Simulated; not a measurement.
# Mg on a two-dimensional sheet of C of the honeycomb type: a line through a two-coordinate scan

One line of a two-coordinate grid on Mg on a two-dimensional sheet of C of the honeycomb type (8 atoms of substrate and one adsorbate in a 2 × 2 cell): height of Mg9 above the plane of C1 is varied, at position of Mg9 along the long diagonal of the hexagonal surface cell, from above C1 = 3.32 Å.

Program: an electronic-structure code. Level of theory: DFT PBE+D3(BJ), scalar-relativistic, plane waves, PAW. These are calculated values, not measurements.

14 further runs of the same task are left out: 14 set aside as unsound or not needed. Runs told in other sessions of the task aren't counted.

### Step 1. The system as given

It takes space group Cm (No. 8, monoclinic). The conventional cell has a = 8.541 Å, b = 4.931 Å, c = 17.000 Å, α = 90.00°, β = 90.00°, γ = 90.00°. C (site symmetry m) is surrounded by 3 C at 1.42 Å. C (site symmetry 1) has 3 C at 1.42 Å and 1 Mg at 2.32 Å in its first shell of neighbours. Around C (site symmetry m) lie 3 C at 1.42 Å and 1 Mg at 1.83 Å. C (site symmetry 1) has 3 C at 1.42 Å and 1 Mg at 2.01 Å in its first shell of neighbours. Mg (site symmetry m) has 5 C at 1.83 to 2.32 Å in its first shell of neighbours.

As a file:

```
CELL_PARAMETERS angstrom
4.93140 0.00000 0.00000
-2.46570 4.27072 0.00000
0.00000 0.00000 17.00000
ATOMIC_POSITIONS crystal
C 0.16667 0.33333 0.23529
C 0.16667 0.83333 0.23529
C 0.66667 0.33333 0.23529
C 0.66667 0.83333 0.23529
C 0.33333 0.16667 0.23529
C 0.33333 0.66667 0.23529
C 0.83333 0.16667 0.23529
C 0.83333 0.66667 0.23529
Mg 0.55556 0.94444 0.32765
```

This is the geometry of the first run shown, built on a cell relaxed beforehand with the same method.

### Step 2. Plan of the line

Atoms count from 1 in the order of the input.

Mg is moved along a line over the surface and along the normal, above a rigid substrate.

First coordinate, position of Mg9 along the long diagonal of the hexagonal surface cell, from above C1: 9 values from 0.00 to 3.80 Å, periodic. Second coordinate, height of Mg9 above the plane of C1: 7 values from 1.19 to 3.93 Å.

Nothing else is relaxed. Points are written as (first, second).

### Step 3. Grid point (3.32 Å, 1.57 Å)

The cell repeats along c, and a dipole correction in the vacuum removes the field between the copies.

Contents of input.yaml:

```yaml
crystal:
  lattice:
    - [4.9314011428, 1.0e-10, 0.0]
    - [-2.4657005715, 4.2707186659, 0.0]
    - [0.0, 0.0, 17.0]
  atoms:
    - { symbol: C, position: [0.1666666667, 0.3333333333, 0.2352941176] }
    - { symbol: C, position: [0.1666666667, 0.8333333333, 0.2352941176] }
    - { symbol: C, position: [0.6666666667, 0.3333333333, 0.2352941176] }
    - { symbol: C, position: [0.6666666667, 0.8333333333, 0.2352941176] }
    - { symbol: C, position: [0.3333333333, 0.1666666667, 0.2352941176] }
    - { symbol: C, position: [0.3333333333, 0.6666666667, 0.2352941176] }
    - { symbol: C, position: [0.8333333333, 0.1666666667, 0.2352941176] }
    - { symbol: C, position: [0.8333333333, 0.6666666667, 0.2352941176] }
    - { symbol: Mg, position: [0.5555555556, -0.0555555556, 0.3276470588] }
basis:
  ecutwfc: 420
kpoints:
  mp_grid: { grid: [6, 6, 1] }
hamiltonian:
  xc: pbe
  pseudopotentials: { kind: paw, paw: { folder: soft_1 } }
  dispersion: d3bj
scf:
  occupations: { method: gaussian, width: 0.1 }
output:
  forces: true
  eigenvalues: true
efield:
  axis: 3
  dipole_correction: true
  ramp_width: 0.04
```

Started as:

```console
> dft run input.yaml --threads 1 --pin off --max-ram 3072MiB --backend cpu --events-out ev --progress --plain --runs-dir out
```

Log, cut to the lines that bear on the results:

```text
Warning: RAYON_NUM_THREADS=1 ignored (pool sized by the plan → 1); use --threads N
[...]
Pseudopotentials: kind: paw
Pseudopotential: C, paw, valence charge 4, recommended cutoff 420 eV (normal), <dir>
Pseudopotential: Mg, paw, valence charge 10, recommended cutoff 420 eV (normal), <dir>
Functional definition: PBE
[...]
Crystal: 9 atoms, lattice volume = 358.031 Å³
Basis set: ecut = 420 eV, 6999 PW (Γ), exchange–correlation on 72×72×240 points (8 copies of the dense FFT grid, shifted against one another)
Bands: 30, of which v1, the nominal top of the filled ones, is band 21 counted from 1 (20 counted from 0)
Symmetry: 2 space group operations
Space group: Cm (ITA 8), of the structure as read, at distance tolerance 7.1e-5 Å
k-points: 13 of 36 (time reversal used)
[...]
SCF iter   1: F=—  HF=-3936.582109 eV  |F-HF|=—  |Δ(HF+E_count)|=         —  Δρ=6.20e-2  dr2=2.43e1  ethr=3.10e-3  p=0.000 e·Å  D=2.94e-6 V/Å  ΔV_dip=-0.00 eV  dr2_dipole=1.43e0  V_vac-E_F(+/−)=6.95/6.95 eV  ⟨swp⟩=8.6  Hψ=2362  notcnv=0  defer=2
[...]
SCF iter  15: F=-3928.144842 eV  HF=-3928.144842 eV  |F-HF|=6.47e-10  |Δ(HF+E_count)|=   4.90e-8  Δρ=6.86e-7  dr2=2.10e-9  ethr=2.38e-10  p=-0.045 e·Å  D=-2.27e-2 V/Å  ΔV_dip=0.39 eV  dr2_dipole=1.03e-11  V_vac-E_F(+/−)=4.00/3.61 eV  ⟨swp⟩=22.1  Hψ=3079  notcnv=0
[...]
SCF converged after 15 iterations
Free energy (F): -3928.144842 eV
[...]
E sigma→0 (E₀):  -3928.135922 eV
Entropy (-TS):   -0.017839 eV (-1.982 meV/atom)
Fermi energy:    -0.808468 eV
Dipole field:    D = -0.022657 V/Å  (p = -0.044829 e·Å, saw-weighted, corrected)
Work function:   Φ+ = 3.9955 eV   Φ− = 3.6104 eV
Levels:          The Fermi level and band energies are counted from a zero that moves with the ramp; work functions are not
[...]
--- Forces (eV/Å), atoms counted from 1 ---
  atom   1  C      0.34734924    -0.20054218    -0.15875310
  atom   2  C     -0.63653371    -0.17999504    -0.21124305
  atom   3  C     -0.16238658     0.64125189    -0.21124305
  atom   4  C      2.51416525    -1.45155398    -3.92063044
  atom   5  C     -0.58132273     0.33562684    -0.18550769
  atom   6  C     -0.54091340    -1.55539422    -1.44110532
  atom   7  C      1.07655421     1.24614185    -1.44110532
  atom   8  C      0.21981988    -0.12691307    -0.15843268
[...]
--- Band table (eV; the first three rows and the last of 13) ---
[...]
```

Run time: 17 s. Hardware: 1 thread of Arm Neoverse V2, shared host; peak memory 0.46 GiB.

From the log: work function 4.00 eV (top face), 3.61 eV (bottom face); dipole along +c -0.045 e·Å per cell.

### Step 4. The run at (3.32 Å, 1.95 Å)

input.yaml: that of step 3 with these lines changed.

```diff
@@ -14,3 +14,3 @@
     - { symbol: C, position: [0.8333333333, 0.6666666667, 0.2352941176] }
-    - { symbol: Mg, position: [0.5555555556, -0.0555555556, 0.3276470588] }
+    - { symbol: Mg, position: [0.5555555556, -0.0555555556, 0.35] }
 basis:
```

Started as:

```console
> dft run input.yaml --threads 1 --pin off --max-ram 3072MiB --backend cpu --events-out ev --progress --plain --runs-dir out
```

Log, cut to the lines that bear on the results:

```text
[...]
SCF converged after 16 iterations
an eigenvalue changed by more than its tolerance at an iteration that met the thresholds in force, so the SCF went on 1 time: the last check found none over its tolerance
Free energy (F): -3929.766608 eV
[...]
E sigma→0 (E₀):  -3929.754346 eV
Entropy (-TS):   -0.024524 eV (-2.725 meV/atom)
Fermi energy:    -0.788171 eV
Dipole field:    D = -0.034290 V/Å  (p = -0.067845 e·Å, saw-weighted, corrected)
Work function:   Φ+ = 4.0889 eV   Φ− = 3.5060 eV
Levels:          The Fermi level and band energies are counted from a zero that moves with the ramp; work functions are not
[...]
--- Forces (eV/Å), atoms counted from 1 ---
  atom   1  C      0.24168177    -0.13953503    -0.24211626
  atom   2  C     -0.41792139    -0.12190557    -0.03379132
  atom   3  C     -0.10338738     0.42288333    -0.03379132
  atom   4  C      0.80421396    -0.46431315    -0.85287115
  atom   5  C     -0.42180576     0.24352967    -0.06764769
  atom   6  C     -0.27602929    -0.63000035    -0.29509461
  atom   7  C      0.40758166     0.55404855    -0.29509461
  atom   8  C      0.20605181    -0.11896407    -0.24876929
[...]
--- Band table (eV; the first three rows and the last of 13) ---
[...]
```

Wall time 22 s (1 thread of Arm Neoverse V2, shared host); peak memory 0.46 GiB.

Read from this run: work function 4.09 eV (top face), 3.51 eV (bottom face); dipole along +c -0.068 e·Å per cell.

### Step 5. Grid point (3.32 Å, 2.33 Å)

input.yaml: that of step 4 with these lines changed.

```diff
@@ -14,3 +14,3 @@
     - { symbol: C, position: [0.8333333333, 0.6666666667, 0.2352941176] }
-    - { symbol: Mg, position: [0.5555555556, -0.0555555556, 0.35] }
+    - { symbol: Mg, position: [0.5555555556, -0.0555555556, 0.3723529412] }
 basis:
```

Started as:

```console
> dft run input.yaml --threads 1 --pin off --max-ram 3072MiB --backend cpu --events-out ev --progress --plain --runs-dir out
```

Log, cut to the lines that bear on the results:

```text
Warning: RAYON_NUM_THREADS=1 ignored (pool sized by the plan → 1); use --threads N
[...]
[... 4 set-up lines as earlier in the session ...]
[...]
Crystal: 9 atoms, lattice volume = 358.031 Å³
Basis set: ecut = 420 eV, 6999 PW (Γ), exchange–correlation on 72×72×240 points (8 copies of the dense FFT grid, shifted against one another)
Bands: 30, of which v1, the nominal top of the filled ones, is band 21 counted from 1 (20 counted from 0)
[... 2 set-up lines as earlier in the session ...]
k-points: 13 of 36 (time reversal used)
[...]
SCF converged after 16 iterations
Free energy (F): -3930.305727 eV
[...]
E sigma→0 (E₀):  -3930.295875 eV
Entropy (-TS):   -0.019705 eV (-2.189 meV/atom)
Fermi energy:    -0.843901 eV
Dipole field:    D = -0.053458 V/Å  (p = -0.105772 e·Å, saw-weighted, corrected)
Work function:   Φ+ = 4.3005 eV   Φ− = 3.3917 eV
Levels:          The Fermi level and band energies are counted from a zero that moves with the ramp; work functions are not
[...]
--- Forces (eV/Å), atoms counted from 1 ---
  atom   1  C      0.06625855    -0.03825439    -0.27163578
  atom   2  C     -0.28687437    -0.06990310    -0.07089824
  atom   3  C     -0.08289933     0.28339204    -0.07089824
  atom   4  C      0.37627694    -0.21724359    -0.14923131
  atom   5  C     -0.20243855     0.11687795    -0.01082629
  atom   6  C     -0.16999664    -0.37663536    -0.11035666
  atom   7  C      0.24117747     0.33553909    -0.11035666
  atom   8  C      0.11657282    -0.06730335    -0.28347212
[...]
--- Band table (eV; the first three rows and the last of 13) ---
[...]
```

Run time: 22 s. Hardware: 1 thread of Arm Neoverse V2, shared host; peak memory 0.46 GiB.

From the log: work function 4.30 eV (top face), 3.39 eV (bottom face); gap on the mesh 0.07 eV, too small against the smearing to count; dipole along +c -0.106 e·Å per cell.

### Step 6. Grid point (3.32 Å, 2.73 Å)

input.yaml: that of step 5 with these lines changed.

```diff
@@ -14,3 +14,3 @@
     - { symbol: C, position: [0.8333333333, 0.6666666667, 0.2352941176] }
-    - { symbol: Mg, position: [0.5555555556, -0.0555555556, 0.3723529412] }
+    - { symbol: Mg, position: [0.5555555556, -0.0555555556, 0.3958823529] }
 basis:
```

Started as:

```console
> dft run input.yaml --threads 1 --pin off --max-ram 3072MiB --backend cpu --events-out ev --progress --plain --runs-dir out
```

Log, cut to the lines that bear on the results:

```text
[...]
SCF converged after 15 iterations
Free energy (F): -3930.821363 eV
[...]
E sigma→0 (E₀):  -3930.820332 eV
Entropy (-TS):   -0.002062 eV (-0.229 meV/atom)
Fermi energy:    -0.900022 eV
Dipole field:    D = -0.051191 V/Å  (p = -0.101286 e·Å, saw-weighted, corrected)
Work function:   Φ+ = 4.2953 eV   Φ− = 3.4250 eV
Levels:          The Fermi level and band energies are counted from a zero that moves with the ramp; work functions are not
[...]
--- Forces (eV/Å), atoms counted from 1 ---
  atom   1  C      0.00453805    -0.00262004    -0.12340428
  atom   2  C     -0.13325862    -0.02933283    -0.04890779
  atom   3  C     -0.04122634     0.13007176    -0.04890779
  atom   4  C      0.19226308    -0.11100314    -0.18378346
  atom   5  C     -0.07226897     0.04172451     0.01128928
  atom   6  C     -0.08608660    -0.20498757    -0.14732904
  atom   7  C      0.13448114     0.17704697    -0.14732904
  atom   8  C      0.05435738    -0.03138325    -0.13236084
[...]
--- Band table (eV; the first three rows and the last of 13) ---
[...]
```

It took 23 s on 1 thread of Arm Neoverse V2, shared host; peak memory 0.46 GiB.

From the log: work function 4.30 eV (top face), 3.43 eV (bottom face); gap on the mesh 0.24 eV, too small against the smearing to count; dipole along +c -0.101 e·Å per cell.

### Step 7. Point (3.32 Å, 3.23 Å)

input.yaml: that of step 6 with these lines changed.

```diff
@@ -14,3 +14,3 @@
     - { symbol: C, position: [0.8333333333, 0.6666666667, 0.2352941176] }
-    - { symbol: Mg, position: [0.5555555556, -0.0555555556, 0.3958823529] }
+    - { symbol: Mg, position: [0.5555555556, -0.0555555556, 0.4252941176] }
 basis:
```

Started as:

```console
> dft run input.yaml --threads 1 --pin off --max-ram 3072MiB --backend cpu --events-out ev --progress --plain --runs-dir out
```

Log, cut to the lines that bear on the results:

```text
[...]
SCF converged after 14 iterations
Free energy (F): -3931.009501 eV
[...]
E sigma→0 (E₀):  -3931.007642 eV
Entropy (-TS):   -0.003718 eV (-0.413 meV/atom)
Fermi energy:    -1.325523 eV
Dipole field:    D = -0.002027 V/Å  (p = -0.004011 e·Å, saw-weighted, corrected)
Work function:   Φ+ = 4.2620 eV   Φ− = 4.2275 eV
Levels:          The Fermi level and band energies are counted from a zero that moves with the ramp; work functions are not
[...]
--- Forces (eV/Å), atoms counted from 1 ---
  atom   1  C      0.01086930    -0.00627540    -0.00381243
  atom   2  C     -0.04025046    -0.00820221     0.00405080
  atom   3  C     -0.01302191     0.03895902     0.00405080
  atom   4  C      0.06702100    -0.03869459     0.00524295
  atom   5  C     -0.02928505     0.01690773     0.01742760
  atom   6  C     -0.04304359    -0.06325480    -0.00386250
  atom   7  C      0.03325846     0.06890424    -0.00386250
  atom   8  C      0.01775548    -0.01025113    -0.00545539
[...]
--- Band table (eV; the first three rows and the last of 13) ---
[...]
```

It took 23 s on 1 thread of Arm Neoverse V2, shared host; peak memory 0.46 GiB.

From the log: work function 4.26 eV (top face), 4.23 eV (bottom face); gap on the mesh 0.19 eV, too small against the smearing to count.

### Step 8. The same system, input altered

input.yaml: that of step 7 with these lines changed.

```diff
@@ -15,4 +15,2 @@
     - { symbol: Mg, position: [0.5555555556, -0.0555555556, 0.4252941176] }
-basis:
-  ecutwfc: 420
 kpoints:
@@ -24,3 +22,3 @@
 scf:
-  occupations: { method: gaussian, width: 0.1 }
+  occupations: { method: methfessel_paxton, width: 0.025 }
 output:
@@ -32 +30,2 @@
   ramp_width: 0.04
+total_charge: -1
```

Started as:

```console
> dft run input.yaml --threads 1 --pin off --max-ram 3072MiB --backend cpu --events-out ev --progress --plain --runs-dir out
```

Log:

```text
Error: efield: with total_charge ≠ 0 without external_charges — the saw-weighted dipole of a charged cell depends on the ramp position (the isolated-slab reference a dipole correction restores does not exist for a charged slab), so the field energy is ill-defined under the jellium convention; neutralise the cell or drop the efield: block, which crystal.periodic lets a charged slab do
```

Wall time 0.02 s (1 thread of Arm Neoverse V2, shared host); peak memory 0.032 GiB.

### Step 9. Why it ended so

The program refused the input before any cycle. Its message: «efield: with total_charge ≠ 0 without external_charges — the saw-weighted dipole of a charged cell depends on the ramp position (the isolated-slab reference a dipole correction restores does not exist for a charged slab) ...»

The suspect setting: total_charge is -1. With this charge the calculation describes a differently charged system.

Remedy: delete total_charge (the default then holds).

### Step 10. Grid point (3.32 Å, 3.93 Å)

input.yaml: that of step 7 with these lines changed.

```diff
@@ -14,3 +14,3 @@
     - { symbol: C, position: [0.8333333333, 0.6666666667, 0.2352941176] }
-    - { symbol: Mg, position: [0.5555555556, -0.0555555556, 0.4252941176] }
+    - { symbol: Mg, position: [0.5555555556, -0.0555555556, 0.4664705882] }
 basis:
```

Started as:

```console
> dft run input.yaml --threads 1 --pin off --max-ram 3072MiB --backend cpu --events-out ev --progress --plain --runs-dir out
```

Log, cut to the lines that bear on the results:

```text
Warning: RAYON_NUM_THREADS=1 ignored (pool sized by the plan → 1); use --threads N
[...]
[... 4 set-up lines as earlier in the session ...]
[...]
Crystal: 9 atoms, lattice volume = 358.031 Å³
Basis set: ecut = 420 eV, 6999 PW (Γ), exchange–correlation on 72×72×240 points (8 copies of the dense FFT grid, shifted against one another)
Bands: 30, of which v1, the nominal top of the filled ones, is band 21 counted from 1 (20 counted from 0)
[... 2 set-up lines as earlier in the session ...]
k-points: 13 of 36 (time reversal used)
[...]
SCF converged after 19 iterations
Free energy (F): -3930.940924 eV
[...]
E sigma→0 (E₀):  -3930.936853 eV
Entropy (-TS):   -0.008144 eV (-0.905 meV/atom)
Fermi energy:    -1.296183 eV
Dipole field:    D = 0.006787 V/Å  (p = 0.013429 e·Å, saw-weighted, corrected)
Work function:   Φ+ = 4.1337 eV   Φ− = 4.2491 eV
Levels:          The Fermi level and band energies are counted from a zero that moves with the ramp; work functions are not
[...]
--- Forces (eV/Å), atoms counted from 1 ---
  atom   1  C      0.00171090    -0.00098779     0.01293114
  atom   2  C     -0.00713837    -0.00067106     0.01562017
  atom   3  C     -0.00298803     0.00651754     0.01562017
  atom   4  C      0.01212913    -0.00700276     0.02011042
  atom   5  C     -0.00431739     0.00249265     0.01780281
  atom   6  C     -0.00846598    -0.01153163     0.01632036
  atom   7  C      0.00575370     0.01309757     0.01632036
  atom   8  C      0.00354033    -0.00204401     0.01276339
[...]
--- Band table (eV; the first three rows and the last of 13) ---
[...]
```

Run time: 26 s. Hardware: 1 thread of Arm Neoverse V2, shared host; peak memory 0.46 GiB.

Read from this run: work function 4.13 eV (top face), 4.25 eV (bottom face); dipole along +c 0.013 e·Å per cell.

### Step 11. What came out

| height of Mg9 above the plane of C1 (Å) | step | energy (eV) | slope (eV per Å) | band gap on the k-mesh (eV) | dipole moment (e·Å) |
| --- | --- | --- | --- | --- | --- |
| 1.57 | 3 | 2.86 | −7.7 | 0.00 | −0.045 |
| 1.95 | 4 | 1.24 | −2.1 | 0.00 | −0.068 |
| 2.33 | 5 | 0.70 | −1.1 | 0.07 | −0.106 |
| 2.73 | 6 | 0.19 | −0.8 | 0.24 | −0.101 |
| 3.23 | 7 | 0.00 | 0.0 | 0.19 | −0.004 |
| 3.93 | 10 | 0.07 | 0.1 | 0.00 | 0.013 |

Energies count from the lowest point of the line. Slopes come from the forces (and the stress, where the cell changes), not from differences of energies.

| run | outcome |
| --- | --- |
| step 8, run with occupations.method methfessel_paxton, occupations.width 0.025, total_charge -1, ecutwfc left out (against step 7) | refused |

The lowest point computed on the line is at 3.23 Å. Energies and slopes round the minimum, fitted together, put the minimum at 3.216 Å, with a curvature of about 1.1 eV per Å². The highest point computed, at 1.57 Å, lies 2.86 eV above the lowest. The gap on the mesh reads zero on part of the line; semilocal functionals close small gaps early. This is one cut through a surface in two coordinates; the map's lowest point lies off it. The host is rigid and the atom is kept to this plane, so wells and barriers of the map are not those of diffusion. The gap on the mesh closes on part of the grid. The runs have no spin polarisation; an open-shell atom or a torn bond's fragment regains its moment more than about 2.3 Å from its partners, so points where that holds lie too high, by up to some tenths of an eV; an intact closed-shell molecule is not affected.
